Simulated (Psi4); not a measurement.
# UBLYP/def2-SVPD run of CH2GeN (SMILES N#[C][GeH2])

Aim: the energy change on altering one bond length of CH2GeN at UBLYP/def2-SVPD, from 2 runs. 

The results are computed with Psi4 1.11.

## Step 1: The molecule

CH2GeN: 5 atoms, total charge 0, spin state doublet. As SMILES, `N#[C][GeH2]`. The shape is that of a PBE0-D4/def2-TZVP optimisation.

Bond lengths: N1–C2 1.154 Å, C2–Ge3 1.912 Å, Ge3–H4 1.534 Å, Ge3–H5 1.534 Å. Angles: N1–C2–Ge3 175.5°, C2–Ge3–H4 108.2°, C2–Ge3–H5 108.2°, H4–Ge3–H5 114.7°.

## Step 2: A single-point energy at UBLYP/def2-SVPD

calc.dat reads:

```
memory 2200 MB

molecule {
  0 2
  N      1.590700    -1.029300     1.293200
  C      0.838400    -0.535900     0.570400
  Ge    -0.315900     0.241400    -0.740100
  H     -1.658900    -0.498000    -0.695900
  H     -0.404300     1.748400    -0.468900
  symmetry c1
  no_reorient
  no_com
}

set {
  basis                def2-SVPD
  reference            uks
  puream               true
  e_convergence        1e-09
  d_convergence        1e-08
  scf_type             pk
  dft_radial_points    99
  dft_spherical_points 590
  maxiter              100
}

energy("blyp")
print_variables()
```

Run with:

```bash
$ psi4 -n 1 calc.dat calc.out
```

calc.out:

```text
[...]
  Running in c1 symmetry.
[...]
  Nuclear repulsion =  137.584871191227109
[...]
  Multiplicity = 2
[...]
  Nalpha       = 24
  Nbeta        = 23
[...]
    Number of basis functions: 94
[...]
   @UKS iter   1: -2169.16900373797580   -1.83809e+00   2.69163e-02 DIIS/ADIIS
[...]
   @UKS iter  14: -2170.70229797761931   -1.04592e-11   7.89030e-09 DIIS
[...]
   @S^2 Observed:                7.515287686E-01
[...]
    Orbital Energies [Eh]
    ---------------------
    Alpha Occupied:
       1A   -397.192320     2A    -49.218558     3A    -43.857302
       4A    -43.856112     5A    -43.855371     6A    -14.032738
       7A     -9.957891     8A     -6.008307     9A     -4.232088
      10A     -4.229616    11A     -4.227075    12A     -1.141310
      13A     -1.140354    14A     -1.138798    15A     -1.136778
      16A     -1.136642    17A     -0.819633    18A     -0.561333
      19A     -0.402847    20A     -0.355674    21A     -0.324867
      22A     -0.311454    23A     -0.308339    24A     -0.215618
    Alpha Virtual:
      25A     -0.046413    26A     -0.042186    27A     -0.021580
[...]
  @UKS Final Energy: -2170.70229797761931
   => Energetics <=
    Nuclear Repulsion Energy =            137.5848711912271085
    One-Electron Energy =               -3292.6243130264883803
    Two-Electron Energy =                1076.3352192922807262
    DFT Exchange-Correlation Energy =     -91.9980754346388068
    Empirical Dispersion Energy =           0.0000000000000000
    VV10 Nonlocal Energy =                  0.0000000000000000
    Total Energy =                      -2170.7022979776193097
[...]
 Multipole Moments:
 ------------------------------------------------------------------------------------
     Multipole            Electronic (a.u.)      Nuclear  (a.u.)        Total (a.u.)
 ------------------------------------------------------------------------------------
 L = 1.  Multiply by 2.5417464519 to convert [e a0] to [Debye]
 Dipole X            :         -8.4704034            7.5462433           -0.9241601
 Dipole Y            :          3.3437719           -2.7312212            0.6125507
 Dipole Z            :         22.4301563          -23.3819593           -0.9518030
 Magnitude           :                                                    1.4612389
[...]
```

It took 14 s on 1 thread of Intel Xeon 6975P-C (Granite Rapids), shared host; peak memory 1 GiB.

## Step 3: The distorted shape: energy and gradient at UBLYP/def2-SVPD

job.in reads:

```
memory 2.2 GB

molecule molecule1 {
  0 2
  N      2.262210    -0.659595     1.271100
  C      1.509910    -0.166195     0.548300
  Ge     0.355610     0.611105    -0.762200
  H     -1.658900    -0.498000    -0.695900
  H      0.267210     2.118105    -0.491000
  symmetry c1
  no_reorient
  no_com
}

set basis def2-SVPD
set reference uks
set puream true
set e_convergence 1e-09
set d_convergence 1e-08
set scf_type pk
set dft_radial_points 99
set dft_spherical_points 590
set maxiter 100

e_tot, wfn = gradient("blyp", return_wfn=True)
oeprop(wfn, "MAYER_INDICES", "QUADRUPOLE", "WIBERG_LOWDIN_INDICES")
```

Run with:

```bash
$ psi4 -n 1 job.in job.out
```

job.out:

```text
[...]
  Running in c1 symmetry.
[...]
  Nuclear repulsion =  133.537571264364260
[...]
  Multiplicity = 2
[...]
  Nalpha       = 24
  Nbeta        = 23
[...]
    Number of basis functions: 94
[...]
   @UKS iter   1: -2168.89200801132529   -1.74825e+00   2.70953e-02 ADIIS/DIIS
[...]
   @UKS iter  18: -2170.64513977182924   -3.63798e-12   7.09477e-09 DIIS
[...]
   @S^2 Observed:                7.663466552E-01
[...]
    Orbital Energies [Eh]
    ---------------------
    Alpha Occupied:
       1A   -397.204875     2A    -49.230443     3A    -43.869543
       4A    -43.867799     5A    -43.867203     6A    -14.042018
       7A     -9.964290     8A     -6.019715     9A     -4.244864
      10A     -4.240069    11A     -4.237851    12A     -1.152824
      13A     -1.150982    14A     -1.149112    15A     -1.147972
      16A     -1.145847    17A     -0.827728    18A     -0.556782
      19A     -0.399712    20A     -0.334033    21A     -0.331278
      22A     -0.318562    23A     -0.290703    24A     -0.224506
    Alpha Virtual:
      25A     -0.133392    26A     -0.049538    27A     -0.020748
[...]
  @UKS Final Energy: -2170.64513977182924
   => Energetics <=
    Nuclear Repulsion Energy =            133.5375712643642601
    One-Electron Energy =               -3284.1679660341101226
    Two-Electron Energy =                1071.8952077912929326
    DFT Exchange-Correlation Energy =     -91.9099527933759504
    Empirical Dispersion Energy =           0.0000000000000000
    VV10 Nonlocal Energy =                  0.0000000000000000
    Total Energy =                      -2170.6451397718292355
[...]
  -Total Gradient:
     Atom            X                  Y                   Z
    ------   -----------------  -----------------  -----------------
       1       -0.033630025748     0.023285910370    -0.031159543912
       2        0.026554884258    -0.021438977158     0.018906655016
       3        0.044137587336     0.031266916881     0.019880270522
       4       -0.037524808922    -0.021717769701    -0.000502927787
       5        0.000462015024    -0.011396139801    -0.007124463684
[...]
 Multipole Moments:
 ------------------------------------------------------------------------------------
     Multipole            Electronic (a.u.)      Nuclear  (a.u.)        Total (a.u.)
 ------------------------------------------------------------------------------------
 L = 1.  Multiply by 2.5417464519 to convert [e a0] to [Debye]
 Dipole X            :        -66.4784143           65.9188629           -0.5595514
 Dipole Y            :        -28.6533811           29.4062739            0.7528928
 Dipole Z            :         24.4595076          -25.3030549           -0.8435473
 Magnitude           :                                                    1.2615536
 L = 2.  Multiply by 1.3450342976 to convert [e a0^2] to [Debye ang]
 Quadrupole XX       :       -228.3164863          201.3085999          -27.0078864
 Quadrupole XY       :         14.9426228          -12.8716931            2.0709296
[...]
```

It took 19 s on 1 thread of Intel Xeon 6975P-C (Granite Rapids), shared host; peak memory 1 GiB.

## Step 4: Results

At UBLYP/def2-SVPD:

```
                                                          quantity           value
                                         first shape: total energy  -2170.70230 Eh
                                        first shape: dipole moment          3.71 D
                   first shape: HOMO energy (highest over α and β)        -5.87 eV
                    first shape: LUMO energy (lowest over α and β)        -4.77 eV
                                                 first shape: ⟨S²⟩           0.752
                                     distorted shape: total energy  -2170.64514 Eh
                                    distorted shape: dipole moment          3.21 D
               distorted shape: HOMO energy (highest over α and β)        -6.11 eV
                distorted shape: LUMO energy (lowest over α and β)        -5.09 eV
                                             distorted shape: ⟨S²⟩           0.766
                         distorted shape: largest force on an atom      2.963 eV/Å
energy change with the Ge3–H4 bond stretched from 1.534 to 2.301 Å        1.555 eV
```

With the Ge3–H4 bond stretched from 1.534 to 2.301 Å the energy rises by 1.56 eV (150 kJ/mol). The first shape isn't relaxed at this level, so the change isn't measured from a minimum.
